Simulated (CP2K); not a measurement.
**C2H7BOS (SMILES CC(S)BO): GFN1-xTB**

Aim: the vertical ionisation energy of C2H7BOS at GFN1-xTB, from 2 runs. 

Program for the calculation: CP2K 2026.2.

2 further runs of the same task are left out: 2 set aside as unsound or not needed.

**1. The structure to begin with**

C2H7BOS has 12 atoms, charge 0, and is taken as a singlet. SMILES: `CC(S)BO`. The shape comes from a force field and isn't a relaxed structure. This is one conformer, not always the lowest.

Bond lengths: C1–C2 1.472 Å, C2–S3 1.802 Å, C2–B4 1.579 Å, B4–O5 1.480 Å, C1–H6 1.108 Å, C1–H7 1.159 Å, C1–H8 1.082 Å, C2–H9 1.123 Å, S3–H10 1.422 Å, B4–H11 1.188 Å, O5–H12 0.978 Å. Some angles: C1–C2–S3 109.6°, C1–C2–B4 114.7°, S3–C2–B4 106.9°, C2–B4–O5 121.6°, C1–C2–H9 106.1°, S3–C2–H9 108.5°, B4–C2–H9 111.0°, C2–C1–H6 114.4°, C2–C1–H7 110.5°, C2–C1–H8 112.8°.

**2. A single-point energy at GFN1-xTB**

qs.inp reads:

```
&GLOBAL
    PROJECT qs
    RUN_TYPE ENERGY
    PRINT_LEVEL MEDIUM
&END GLOBAL

&FORCE_EVAL
    METHOD Quickstep
    &DFT
        &QS
            METHOD XTB
            EPS_DEFAULT 1.0E-10
            &XTB
                GFN_TYPE TBLITE
                &TBLITE
                    METHOD GFN1
                &END TBLITE
                CHECK_ATOMIC_CHARGES F
            &END XTB
        &END QS
        &POISSON
            PERIODIC NONE
            POISSON_SOLVER ANALYTIC
        &END POISSON
        &SCF
            SCF_GUESS ATOMIC
            EPS_SCF 1.0E-06
            MAX_SCF 150
            ADDED_MOS 2
            &DIAGONALIZATION
                ALGORITHM STANDARD
            &END DIAGONALIZATION
            &MIXING
                METHOD DIRECT_P_MIXING
                ALPHA 0.4
            &END MIXING
            &SMEAR ON
                METHOD FERMI_DIRAC
                ELECTRONIC_TEMPERATURE [K] 300
            &END SMEAR
        &END SCF
        # extra output
        &PRINT
            &MOMENTS
                PERIODIC F
                REFERENCE COM
                MAX_MOMENT 1
            &END MOMENTS
            &MO ON
                ENERGIES T
                OCCUPATION_NUMBERS T
                NDIGITS 6
                &EACH
                    QS_SCF 0
                &END EACH
                ADD_LAST NUMERIC
            &END MO
            &HIRSHFELD OFF
            &END HIRSHFELD
        &END PRINT
    &END DFT
    &SUBSYS
        # vacuum box
        &CELL
            ABC 14.3 13.3 14.2
            PERIODIC NONE
        &END CELL
        &COORD
            C     -0.742800     0.490500     1.053400
            C      0.382400    -0.213800     0.417100
            S      1.799300     0.892500     0.297400
            B      0.089100    -0.741600    -1.041500
            O     -0.344000     0.170300    -2.123500
            H     -0.520800     0.891400     2.062400
            H     -1.037000     1.427000     0.436700
            H     -1.636300    -0.116900     1.116000
            H      0.648800    -1.060000     1.106100
            H      2.708700    -0.151900    -0.025200
            H      0.041200    -1.911900    -1.238400
            H     -1.311700     0.269200    -2.026600
        &END COORD
        &TOPOLOGY
            &CENTER_COORDINATES
            &END CENTER_COORDINATES
        &END TOPOLOGY
    &END SUBSYS
&END FORCE_EVAL
```

On the command line:

```bash
$ OMP_NUM_THREADS=1 cp2k.psmp qs.inp > qs.out
```

Log, shortened:

```text
CP2K| version string:                                       CP2K version 2026.2
[...]
 GLOBAL| Method name                                                        CP2K
[...]
 GLOBAL| Run type                                                         ENERGY
[...]
                             - Atoms:                                         12
[...]
                             - Spherical basis functions:                     39
[...]
 Number of electrons:                                                         30
[...]
  *** SCF run converged in    13 steps ***
[...]
  Fermi energy:                                                -0.30101581180159
[...]
 TB_DIPOLE| Moment [Debye]         -1.08339058      -1.23544741       1.29853221
 TB_DIPOLE| Derivative [a.u.]       0.00000000       0.00000000       0.00000000
[...]
 ENERGY| Total FORCE_EVAL ( QS ) energy [hartree]            -17.798198417020970
[...]
```

It took 1.1 s on 1 thread of Intel Xeon Platinum 8259CL at 2.50GHz (Skylake/Cascade Lake), shared host; peak memory 0.19 GiB.

**3. The doublet cation at the same level**

gas.inp reads:

```
&FORCE_EVAL
 METHOD QS
 &DFT
  CHARGE 1
  MULTIPLICITY 2
  UKS T
  ! Quickstep
  &QS
   METHOD XTB
   EPS_DEFAULT 1.0E-10
   &XTB
    GFN_TYPE TBLITE
    &TBLITE
     METHOD GFN1
    &END TBLITE
    CHECK_ATOMIC_CHARGES F
   &END XTB
  &END QS
  &POISSON
   PERIODIC NONE
   POISSON_SOLVER ANALYTIC
  &END POISSON
  &SCF
   SCF_GUESS ATOMIC
   EPS_SCF 1.0E-06
   MAX_SCF 150
   ADDED_MOS 8
   &DIAGONALIZATION
    ALGORITHM STANDARD
   &END DIAGONALIZATION
   &MIXING
    METHOD DIRECT_P_MIXING
    ALPHA 0.4
   &END MIXING
  &END SCF
  &PRINT
   &MOMENTS
    PERIODIC F
    REFERENCE COM
    MAX_MOMENT 1
   &END MOMENTS
   &MO ON
    ENERGIES T
    OCCUPATION_NUMBERS T
    NDIGITS 6
    &EACH
     QS_SCF 0
    &END EACH
    ADD_LAST NUMERIC
   &END MO
   &HIRSHFELD OFF
   &END HIRSHFELD
  &END PRINT
 &END DFT
 &SUBSYS
  &CELL
   ABC [angstrom] 14.3 13.3 14.2
   PERIODIC NONE
  &END CELL
  &COORD
   C     -0.742800     0.490500     1.053400
   C      0.382400    -0.213800     0.417100
   S      1.799300     0.892500     0.297400
   B      0.089100    -0.741600    -1.041500
   O     -0.344000     0.170300    -2.123500
   H     -0.520800     0.891400     2.062400
   H     -1.037000     1.427000     0.436700
   H     -1.636300    -0.116900     1.116000
   H      0.648800    -1.060000     1.106100
   H      2.708700    -0.151900    -0.025200
   H      0.041200    -1.911900    -1.238400
   H     -1.311700     0.269200    -2.026600
  &END COORD
  &TOPOLOGY
   &CENTER_COORDINATES
   &END CENTER_COORDINATES
  &END TOPOLOGY
 &END SUBSYS
&END FORCE_EVAL
&GLOBAL
 PROJECT_NAME gas
 RUN_TYPE ENERGY
 PRINT_LEVEL MEDIUM
&END GLOBAL
```

On the command line:

```bash
$ OMP_NUM_THREADS=1 cp2k.psmp -i gas.inp > gas.out 2>&1
```

Log, shortened:

```text
CP2K| version string:                                       CP2K version 2026.2
[...]
 GLOBAL| Method name                                                        CP2K
[...]
 GLOBAL| Run type                                                         ENERGY
[...]
                             - Atoms:                                         12
[...]
                             - Spherical basis functions:                     39
[...]
 Number of electrons:                                                         15
[...]
  *** SCF run converged in    24 steps ***
[...]
  Fermi energy:                                                -0.64067149938184
[...]
 TB_DIPOLE| Moment [Debye]         -1.03061273      -2.97536168       1.50179907
 TB_DIPOLE| Derivative [a.u.]       0.00000000       0.00000000       0.00000000
[...]
 ENERGY| Total FORCE_EVAL ( QS ) energy [hartree]            -17.280992854123795
[...]
```

It took 1.4 s on 1 thread of Intel Xeon Platinum 8259CL at 2.50GHz (Skylake/Cascade Lake), shared host; peak memory 0.19 GiB.

**4. Outcome**

Level: GFN1-xTB.

| quantity | value |
| --- | --- |
| singlet C2H7BOS: total energy | -17.79820 Eh |
| singlet C2H7BOS: dipole moment (from atomic charges alone) | 2.09 D |
| singlet C2H7BOS: HOMO energy | -10.65 eV |
| singlet C2H7BOS: LUMO energy | -7.30 eV |
| singlet C2H7BOS: HOMO–LUMO gap | 3.36 eV |
| doublet cation: total energy | -17.28099 Eh |
| doublet cation: HOMO energy (highest over α and β) | -17.57 eV |
| doublet cation: LUMO energy (lowest over α and β) | -17.30 eV |
| vertical ionisation energy (to the doublet cation) | 14.074 eV |

The vertical ionisation energy comes to 14.07 eV (1358 kJ/mol). No empirical shift is applied, and without it xTB methods put this difference several eV too high. The dipole (singlet C2H7BOS) comes from point charges on the atoms alone, without atomic dipoles, so it is partial.
